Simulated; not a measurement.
# BH2NF2 + HF: a complex and its separated parts

The runs use an electronic-structure code, Gaussian basis; PBE0-D4/def2-TZVP structures, single points in def2-TZVPP, no counterpoise correction.

Levels: SPW92, PBE-D4, BLYP-D4, r2SCAN-D4, B97M-V, PBE0-D4, B3LYP-D4, r2SCAN0-D4, BHLYP-D4, CAM-B3LYP-D4, wB97X-V, wB97M-V, B2PLYP, PBE-QIDH, RPA on PBE, Hartree-Fock, MP2, CCSD, CCSD(T).

Cores are frozen in the correlated methods. B3LYP uses VWN-RPA correlation. B2PLYP carries no dispersion term here.

### Step 1. Where the work starts

The complex: 8 atoms, charge 0, spin multiplicity 1.

Atoms are counted from 1 here; the program's logs count them from 0.

Bond lengths: B1–N2 1.415 Å, B1–F3 1.321 Å, B1–F4 1.321 Å, N2–H7 1.008 Å, N2–H8 1.008 Å, H5–F6 0.939 Å. Angles: N2–B1–F3 120.6°, N2–B1–F4 120.6°, F3–B1–F4 118.8°, B1–N2–H7 119.2°, B1–N2–H8 119.2°, H7–N2–H8 113.3°.

Geometry (Å):

```
B    -0.7296   -0.7800    0.2649
N    -0.3077    0.5656    0.1460
F    -1.3385   -1.3842   -0.7395
F    -0.4869   -1.4650    1.3679
H     1.3804    0.4328   -0.5412
F     2.2506    0.4070   -0.8938
H    -0.6994    1.1418   -0.5824
H    -0.0689    1.0820    0.9780
```

Its parts: BH2NF2 holds atoms 1, 2, 3, 4, 7, 8; HF holds atoms 5, 6. Each part counts its atoms afresh in its own runs.

### Step 2. Relaxing BH2NF2 alone

relax-a/in.yaml

```yaml
crystal:
  periodic: [false, false, false]
  atoms:
    - {symbol: B, position_ang: [-0.729611, -0.779999, 0.264936]}
    - {symbol: N, position_ang: [-0.307687, 0.565601, 0.146004]}
    - {symbol: F, position_ang: [-1.338503, -1.384193, -0.739477]}
    - {symbol: F, position_ang: [-0.486916, -1.464952, 1.367924]}
    - {symbol: H, position_ang: [-0.699423, 1.141777, -0.582369]}
    - {symbol: H, position_ang: [-0.068869, 1.081981, 0.978038]}
basis:
  gaussian: {orbitals: def2-TZVP}
hamiltonian: {xc: pbe0, dispersion: d4}
relax: {f_tol: 0.005, max_steps: 200}
```

Launch:

```bash
$ dft run in.yaml --threads 4 --pin off --events-out ev --progress --plain --max-ram 9574MiB
```

**Question.** How long does this run take on 4 threads of AMD EPYC 9R45, shared host?

About 3 s.
